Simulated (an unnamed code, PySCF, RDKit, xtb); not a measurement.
# C2H3CaF: a search for the lowest isomer, part 2 of 2

Given the formula C2H3CaF and nothing else, which arrangement of the atoms is the most stable in the gas at 298.15 K, and what are its properties?

xtb, the unnamed code and PySCF; isolated molecules. The steps go on from the part before.

## (11) Density, orbitals and dipole (PBE0/def2-TZVPD)

input.yaml

```yaml
basis:
  gaussian:
    orbitals: def2-TZVPD
crystal:
  periodic: [false, false, false]
  atoms:
    - {symbol: C, position_ang: [1.238675, 0.321042, 0.613613]}
    - {symbol: C, position_ang: [1.770519, -0.722087, 1.280487]}
    - {symbol: Ca, position_ang: [-0.709729, 0.091144, 1.863044]}
    - {symbol: F, position_ang: [-2.541269, 0.668317, 2.305432]}
    - {symbol: H, position_ang: [1.911489, 0.754229, -0.141170]}
    - {symbol: H, position_ang: [2.769719, -1.168644, 1.154213]}
    - {symbol: H, position_ang: [1.214693, -1.277505, 2.083771]}
output: {forces: true, orbitals: {seedname: orbitals}}
hamiltonian:
  xc: {name: PBE0}
```

Command:

```bash
$ dft run input.yaml --threads 1 --pin off --max-ram 2610MiB --events-out events.jsonl --progress --plain --runs-dir runs
```

What it wrote, shortened:

```text
Warning: RAYON_NUM_THREADS=1 ignored (pool sized by the plan → 1); use --threads N
Functional definition: PBE0
  name "PBE0"
[...]
1097 factors; their error is unknown
[...]
mean field -23270.68694940 eV, -855.1819719523 hartree, gradient 3.0e-5 eV, S^2 0.000000; 0 other end points of the search recorded, 0 dependent functions left out
[...]
reference -23270.68699303 eV, -855.1819735557 hartree; 22, 22 occupied and 155, 155 virtual orbitals, 1097 factors
Total energy: -23270.68699303 eV, -855.1819735557 hartree
Atom 0 at     1.238675     0.321042     0.613613 Å, force     0.315178    -0.188140     0.000825 eV/Å
Atom 1 at     1.770519    -0.722087     1.280487 Å, force     0.008587     0.058949    -0.056524 eV/Å
Atom 2 at    -0.709729     0.091144     1.863044 Å, force     0.350592    -0.121106    -0.075358 eV/Å
Atom 3 at    -2.541269     0.668317     2.305432 Å, force    -0.371194     0.118987     0.088076 eV/Å
Atom 4 at     1.911489     0.754229    -0.141170 Å, force    -0.146579    -0.128226     0.196729 eV/Å
Atom 5 at     2.769719    -1.168644     1.154213 Å, force    -0.291151     0.136074     0.030197 eV/Å
Atom 6 at     1.214693    -1.277505     2.083771 Å, force     0.134567     0.123462    -0.183946 eV/Å
Dipole moment:     0.345282    -0.523093     0.298725 e Å
```

It took 5.7 s on 1 thread of Intel Xeon Platinum 8488C (Sapphire Rapids), shared host.

## (12) Frequencies after a tight-binding relaxation (GFN2-xTB)

start.xyz

```xyz
7
c628b
C      1.238675     0.321042     0.613613
C      1.770519    -0.722087     1.280487
Ca    -0.709729     0.091144     1.863044
F     -2.541269     0.668317     2.305432
H      1.911489     0.754229    -0.141170
H      2.769719    -1.168644     1.154213
H      1.214693    -1.277505     2.083771
```

Command:

```bash
$ xtb start.xyz --gfn 2 --ohess tight
```

What it wrote, shortened:

```text
* xtb version 6.7.1
[...]
          :  # basis functions                  25          :
[...]
          :  # electrons                        20          :
[...]
          :  Hamiltonian                  GFN2-xTB          :
[...]
          :  net charge                          0          :
          :  unpaired electrons                  0          :
[...]
   *** convergence criteria satisfied after 24 iterations ***
[...]
   *** GEOMETRY OPTIMIZATION CONVERGED AFTER 23 ITERATIONS ***
[...]
   *** convergence criteria satisfied after 3 iterations ***
[...]
         ::                     SUMMARY                     ::
         :::::::::::::::::::::::::::::::::::::::::::::::::::::
         :: total energy             -11.002382689527 Eh    ::
         :: gradient norm              0.000144262473 Eh/a0 ::
         :: HOMO-LUMO gap              2.620436663008 eV    ::
         ::.................................................::
         :: SCC energy               -11.116323834771 Eh    ::
         :: -> isotropic ES            0.099584387323 Eh    ::
         :: -> anisotropic ES          0.004629709088 Eh    ::
         :: -> anisotropic XC          0.004953520802 Eh    ::
         :: -> dispersion             -0.002877750655 Eh    ::
         :: repulsion energy           0.113941145244 Eh    ::
         :: add. restraining           0.000000000000 Eh    ::
         :: total charge              -0.000000000000 e     ::
         :::::::::::::::::::::::::::::::::::::::::::::::::::::
[...]
        10        2.0000           -0.3658523              -9.9553 (HOMO)
        11                         -0.2695532              -7.3349 (LUMO)
[...]
     #   Z          covCN         q      C6AA      α(0)
     1   6 C        2.673    -0.147    31.760     9.222
     2   6 C        3.201    -0.079    29.367     8.830
     3  20 Ca       1.754     0.551   200.456    35.329
     4   9 F        0.606    -0.516    15.123     4.587
     5   1 H        0.929     0.055     2.259     2.350
     6   1 H        0.925     0.048     2.340     2.392
     7   1 H        0.931     0.087     1.904     2.157
[...]
          | TOTAL ENERGY              -11.002382689523 Eh   |
          | TOTAL ENTHALPY            -10.955490432241 Eh   |
          | TOTAL FREE ENERGY         -10.992592088397 Eh   |
          | GRADIENT NORM               0.000144223488 Eh/α |
[...]
```

## (13) Electronic excitations (TD-PBE0/def2-SVPD)

An in-house driver calls PySCF's response routines at TD-PBE0/def2-SVPD; it has no typed input.

What it wrote:

```text
coarse grid: 7544 points
cycle   1  E = -854.7467635285  dE =  5.082e-02  |g| = 7.923e-01  |ddm| = 3.849e+00
cycle   2  E = -854.3618033875  dE =  3.850e-01  |g| = 1.657e+00  |ddm| = 2.057e+00
cycle   3  E = -854.8804654142  dE = -5.187e-01  |g| = 1.542e-01  |ddm| = 1.310e+00
cycle   4  E = -854.8856244540  dE = -5.159e-03  |g| = 7.434e-02  |ddm| = 2.825e-01
cycle   5  E = -854.8868817019  dE = -1.257e-03  |g| = 2.331e-02  |ddm| = 8.861e-02
cycle   6  E = -854.8870193223  dE = -1.376e-04  |g| = 5.323e-03  |ddm| = 2.863e-02
cycle   7  E = -854.8870271771  dE = -7.855e-06  |g| = 1.004e-03  |ddm| = 1.178e-02
final grid: 63216 points
cycle   8  E = -854.9046690536  dE = -3.711e-05  |g| = 5.485e-03  |ddm| = 4.162e-02
cycle   9  E = -854.9046636700  dE =  5.384e-06  |g| = 7.347e-03  |ddm| = 1.269e-02
cycle  10  E = -854.9046770912  dE = -1.342e-05  |g| = 8.639e-04  |ddm| = 7.092e-03
cycle  11  E = -854.9046772206  dE = -1.294e-07  |g| = 2.539e-04  |ddm| = 1.148e-03
cycle  12  E = -854.9046772334  dE = -1.274e-08  |g| = 3.108e-05  |ddm| = 3.027e-04
cycle  13  E = -854.9046772336  dE = -2.617e-10  |g| = 9.799e-06  |ddm| = 9.427e-05
converged SCF energy = -854.9046772336

Static polarisability (au): isotropic 50.688, principal 38.285 50.500 63.279

Singlet excitations
state   eV       nm        f      main configurations
  1   3.5972    344.7   0.01247   H->L 0.99
  2   4.4709    277.3   0.00850   H->L+1 0.95
  3   4.9586    250.0   0.02929   H-1->L 0.99
  4   5.1289    241.7   0.00425   H->L+3 0.84, H->L+4 0.09
  5   5.2100    238.0   0.01420   H->L+2 0.91
  6   5.7307    216.4   0.05369   H->L+4 0.67, H->L+5 0.17, H->L+3 0.14
  7   5.9871    207.1   0.00754   H->L+7 0.89
  8   6.0198    206.0   0.00580   H->L+5 0.70, H->L+4 0.20

Triplet excitations (Tamm-Dancoff, eV): 3.4536 3.6302 4.4577
```

The roots found:

| excited state | energy (eV) | strength |
| --- | --- | --- |
| 1 | 3.597 | 0.0125 |
| 2 | 4.471 | 0.0085 |
| 3 | 4.959 | 0.0293 |
| 4 | 5.129 | 0.0043 |
| 5 | 5.210 | 0.0142 |
| 6 | 5.731 | 0.0537 |
| 7 | 5.987 | 0.0075 |
| 8 | 6.020 | 0.0058 |

## (14) NMR shieldings (GIAO PBE0/pcSseg-1)

An in-house driver calls PySCF's response routines at GIAO PBE0/pcSseg-1; it has no typed input.

What it wrote:

```text
coarse grid: 7544 points
cycle   1  E = -854.8523466390  dE =  6.959e-02  |g| = 8.500e-01  |ddm| = 2.972e+00
cycle   2  E = -854.4362285808  dE =  4.161e-01  |g| = 1.770e+00  |ddm| = 1.697e+00
cycle   3  E = -854.9925590637  dE = -5.563e-01  |g| = 1.734e-01  |ddm| = 1.128e+00
cycle   4  E = -854.9985506849  dE = -5.992e-03  |g| = 8.784e-02  |ddm| = 2.573e-01
cycle   5  E = -855.0001803397  dE = -1.630e-03  |g| = 2.750e-02  |ddm| = 8.084e-02
cycle   6  E = -855.0003462952  dE = -1.660e-04  |g| = 9.057e-03  |ddm| = 2.911e-02
cycle   7  E = -855.0003667992  dE = -2.050e-05  |g| = 1.943e-03  |ddm| = 8.185e-03
cycle   8  E = -855.0003677179  dE = -9.188e-07  |g| = 1.577e-04  |ddm| = 2.021e-03
final grid: 63216 points
cycle   9  E = -855.0162215631  dE = -4.016e-05  |g| = 4.699e-03  |ddm| = 1.479e-02
cycle  10  E = -855.0162190555  dE =  2.508e-06  |g| = 5.516e-03  |ddm| = 9.521e-03
cycle  11  E = -855.0162272863  dE = -8.231e-06  |g| = 4.134e-04  |ddm| = 5.165e-03
cycle  12  E = -855.0162272993  dE = -1.301e-08  |g| = 3.078e-04  |ddm| = 4.260e-04
cycle  13  E = -855.0162273164  dE = -1.704e-08  |g| = 3.742e-05  |ddm| = 1.985e-04
cycle  14  E = -855.0162273167  dE = -2.717e-10  |g| = 1.126e-05  |ddm| = 3.935e-05
converged SCF energy = -855.0162273167

GIAO shielding tensors (ppm)
atom      isotropic    diamagn.    paramagn.     s11        s22        s33       span
  0 C      -30.269     251.877    -282.147   -209.113    -49.090    167.396    376.510
  1 C       53.173     256.861    -203.688    -88.177    117.949    129.747    217.924
  2 Ca    1100.201    1418.451    -318.250    941.036   1037.237   1322.329    381.292
  3 F       81.016     478.031    -397.015   -129.723   -104.352    477.122    606.845
  4 H       22.682      30.145      -7.463     14.778     26.402     26.866     12.089
  5 H       24.718      29.035      -4.317     20.929     23.613     29.613      8.684
  6 H       25.995      30.972      -4.977     22.810     27.216     27.958      5.148
```

Isotropic shieldings (absolute, not shifts):

| atoms | shielding (ppm) |
| --- | --- |
| C1 | -30.3 |
| C2 | 53.2 |
| Ca3 | 1100.2 |
| F4 | 81.0 |
| H5 | 22.68 |
| H6 | 24.72 |
| H7 | 25.99 |

## (15) The cation at the same geometry (PBE0/def2-TZVPD)

Edit input.yaml of step 11 so:

```diff
@@ -1,4 +1 @@
-basis:
-  gaussian:
-    orbitals: def2-TZVPD
 crystal:
@@ -13,4 +10,10 @@
     - {symbol: H, position_ang: [1.214693, -1.277505, 2.083771]}
-output: {forces: true, orbitals: {seedname: orbitals}}
+basis:
+  gaussian:
+    orbitals: def2-TZVPD
+total_charge: 1
+magnetization:
+  spin_polarized: true
+  initial_magnetization: 1
 hamiltonian:
-  xc: {name: PBE0}
+  xc: pbe0
```

Command:

```bash
$ dft run input.yaml --threads 1 --pin off --max-ram 2610MiB --events-out events.jsonl --progress --plain --runs-dir runs
```

What it wrote:

```text
Warning: RAYON_NUM_THREADS=1 ignored (pool sized by the plan → 1); use --threads N
[... 2 set-up lines as earlier in the session ...]
  parameter a = 0.25
  parameter kappa = 0.804
  parameter beta = 0.06672455060314922
  exchange = (1 - a)*pbe_x(kappa = kappa, mu = beta*pi^2/3) + a*exact_x
  correlation = pbe_c(beta = beta)
1097 factors; their error is unknown
mean field evaluation 1: about -23246.1157 eV, gradient 6.8e1 eV
mean field evaluation 2: about -22947.7136 eV, gradient 1.6e2 eV
mean field evaluation 4: about -23259.7363 eV, gradient 2.4e1 eV
mean field evaluation 8: about -23262.2414 eV, gradient 1.9e-1 eV
mean field evaluation 16: about -23262.2884 eV, gradient 6.2e-3 eV
mean field -23262.28836944 eV, -854.8733298315 hartree, gradient 3.9e-5 eV, S^2 0.766810; 2 other end points of the search recorded, 0 dependent functions left out
reference -23262.28840727 eV, -854.8733312219 hartree; 22, 21 occupied and 155, 156 virtual orbitals, 1097 factors
Total energy: -23262.28840727 eV, -854.8733312219 hartree
```

Wall time 11 s (1 thread of Intel Xeon Platinum 8488C (Sapphire Rapids), shared host).

Difference from the parent: 8.40 eV.

## (16) The anion at the same geometry (PBE0/def2-TZVPD)

input.yaml

```yaml
crystal:
  periodic: [false, false, false]
  atoms:
    - symbol: C
      position_ang: [1.238675, 0.321042, 0.613613]
    - symbol: C
      position_ang: [1.770519, -0.722087, 1.280487]
    - symbol: Ca
      position_ang: [-0.709729, 0.091144, 1.863044]
    - symbol: F
      position_ang: [-2.541269, 0.668317, 2.305432]
    - symbol: H
      position_ang: [1.911489, 0.754229, -0.141170]
    - symbol: H
      position_ang: [2.769719, -1.168644, 1.154213]
    - symbol: H
      position_ang: [1.214693, -1.277505, 2.083771]
basis:
  gaussian:
    orbitals: def2-TZVPD
total_charge: -1
magnetization:
  spin_polarized: true
  initial_magnetization: 1
hamiltonian:
  xc: {name: PBE0}
scf:
  lower_state_search: "off"
```

Command:

```bash
$ dft run input.yaml --threads 1 --pin off --max-ram 2610MiB --events-out events.jsonl --progress --plain --runs-dir runs
```

What it wrote, shortened:

```text
Warning: RAYON_NUM_THREADS=1 ignored (pool sized by the plan → 1); use --threads N
[... 2 set-up lines as earlier in the session ...]
[...]
1097 factors; their error is unknown
[...]
mean field -23271.02673946 eV, -855.1944590067 hartree, gradient 3.5e-6 eV, S^2 0.750298; 0 other end points of the search recorded, 0 dependent functions left out
reference -23271.02678576 eV, -855.1944607084 hartree; 23, 22 occupied and 154, 155 virtual orbitals, 1097 factors
Total energy: -23271.02678576 eV, -855.1944607084 hartree
Checks for a lower state left out: stability, starts, cluster_reference, orbital_swaps, neighbouring_geometries, increment
```

It took 6 s on 1 thread of Intel Xeon Platinum 8488C (Sapphire Rapids), shared host.

Parent less the species with the added electron: 0.34 eV.

## (17) The triplet at the same geometry (PBE0/def2-TZVPD)

input.yaml

```yaml
basis:
  gaussian: {orbitals: def2-TZVPD}
crystal:
  periodic: [false, false, false]
  atoms:
    - {symbol: C, position_ang: [1.238675, 0.321042, 0.613613]}
    - {symbol: C, position_ang: [1.770519, -0.722087, 1.280487]}
    - {symbol: Ca, position_ang: [-0.709729, 0.091144, 1.863044]}
    - {symbol: F, position_ang: [-2.541269, 0.668317, 2.305432]}
    - {symbol: H, position_ang: [1.911489, 0.754229, -0.141170]}
    - {symbol: H, position_ang: [2.769719, -1.168644, 1.154213]}
    - {symbol: H, position_ang: [1.214693, -1.277505, 2.083771]}
magnetization: {spin_polarized: true, initial_magnetization: 2}
hamiltonian: {xc: {name: PBE0}}
```

Command:

```bash
$ dft run input.yaml --threads 1 --pin off --max-ram 2610MiB --events-out events.jsonl --progress --plain --runs-dir runs
```

What it wrote, shortened:

```text
Warning: RAYON_NUM_THREADS=1 ignored (pool sized by the plan → 1); use --threads N
[... 7 set-up lines as earlier in the session ...]
1097 factors; their error is unknown
mean field evaluation 1: about -23255.4229 eV, gradient 5.1e1 eV
mean field evaluation 2: about -23210.1500 eV, gradient 1.0e2 eV
mean field evaluation 4: about -23266.9614 eV, gradient 4.0e0 eV
mean field evaluation 8: about -23267.0570 eV, gradient 1.8e-1 eV
mean field evaluation 16: about -23267.1077 eV, gradient 3.6e-3 eV
mean field evaluation 32: about -23267.2028 eV, gradient 4.3e-6 eV
mean field -23267.20275556 eV, -855.0539301903 hartree, gradient 4.3e-6 eV, S^2 2.007875; 7 other end points of the search recorded, 0 dependent functions left out
reference -23267.20280610 eV, -855.0539320476 hartree; 23, 21 occupied and 154, 156 virtual orbitals, 1097 factors
Total energy: -23267.20280610 eV, -855.0539320476 hartree
```

Wall time 29 s (1 thread of Intel Xeon Platinum 8488C (Sapphire Rapids), shared host).

It lies 3.48 eV above the singlet.

## (18) Stability of the closed-shell solution (PBE0/def2-SVP)

geometry.xyz

```xyz
7

C      1.238675     0.321042     0.613613
C      1.770519    -0.722087     1.280487
Ca    -0.709729     0.091144     1.863044
F     -2.541269     0.668317     2.305432
H      1.911489     0.754229    -0.141170
H      2.769719    -1.168644     1.154213
H      1.214693    -1.277505     2.083771
```

input.py

```python
# C2H3CaF
from pyscf import gto, dft

molecule = gto.M(
    atom='geometry.xyz',
    charge=0,
    verbose=3,
    max_memory=1860,
    basis='def2-svp',
)

mf = dft.RKS(molecule, xc='pbe0')
mf = mf.density_fit(auxbasis='def2-universal-jkfit')
mf.max_cycle = 100
mf.grids.level = 3
mf.kernel()
if not mf.converged:
    mf = mf.newton().run(mf.mo_coeff, mf.mo_occ)

e_final = mf.e_tot
print('Final energy', e_final)
mo_i, mo_e, stable_i, stable_e = mf.stability(internal=True, external=True, return_status=True)
print('stable: internal', stable_i, 'external', stable_e)
```

Command:

```bash
$ OMP_NUM_THREADS=1 python input.py
```

What it wrote:

```text
converged SCF energy = -854.886716087199
Final energy -854.886716087199
<class 'pyscf.df.df_jk.DFRKS'> wavefunction is stable in the internal stability analysis
<class 'pyscf.df.df_jk.DFRKS'> wavefunction is stable in the real -> complex stability analysis
<class 'pyscf.df.df_jk.DFRKS'> wavefunction is stable in the RHF/RKS -> UHF/UKS stability analysis
stable: internal True external True
```

## (19) What came out

The summary covers parts 1 to 2.

| quantity | value |
| --- | --- |
| lowest structure found | [F][Ca]1[H][CH][CH]1 ‡, singlet, Cs |
| funnel | 40 starts, 24 minima at GFN2-xTB, 8 screening runs, 3 relaxed, 1 ranked |
| harmonic wavenumbers, lowest and highest (PBE0-D3(BJ)/def2-SVP) | 15 and 3148 cm⁻¹ |
| rotational constants, same geometry | 1.069, 0.07359, 0.06885 cm⁻¹ |
| dipole moment (PBE0/def2-TZVPD) | 3.33 D |
| HOMO energy (PBE0/def2-TZVPD) | -6.27 eV |
| LUMO energy (PBE0/def2-TZVPD) | -1.48 eV |
| HOMO–LUMO gap (PBE0/def2-TZVPD) | 4.79 eV |
| lowest excitation (TD-PBE0/def2-SVPD) | 3.60 eV (f = 0.012) |
| strongest of the states computed, same level | 5.73 eV (f = 0.054) |
| lowest triplet excitation, same level, Tamm-Dancoff | 3.45 eV |
| vertical ionisation energy | 8.40 eV |
| vertical electron affinity | 0.34 eV |
| vertical triplet less singlet | +3.48 eV |

What this shows: The lowest structure found is `[F][Ca]1[H][CH][CH]1` ‡. Only this structure reached the final ranking, so no rival was compared at the last level. One minimum inside the window was never screened. Lowest found is not proven lowest: the search is finite, and each finalist counts with one conformer. Patterns outside the rules of the enumeration were met only by chance. Bonds to the alkali or alkaline-earth atom are largely ionic, and its place along soft bends is ill-defined.

‡ marks the bonded skeleton alone, with all bonds drawn single: no Lewis structure was assigned that passes a check against the bond lengths.
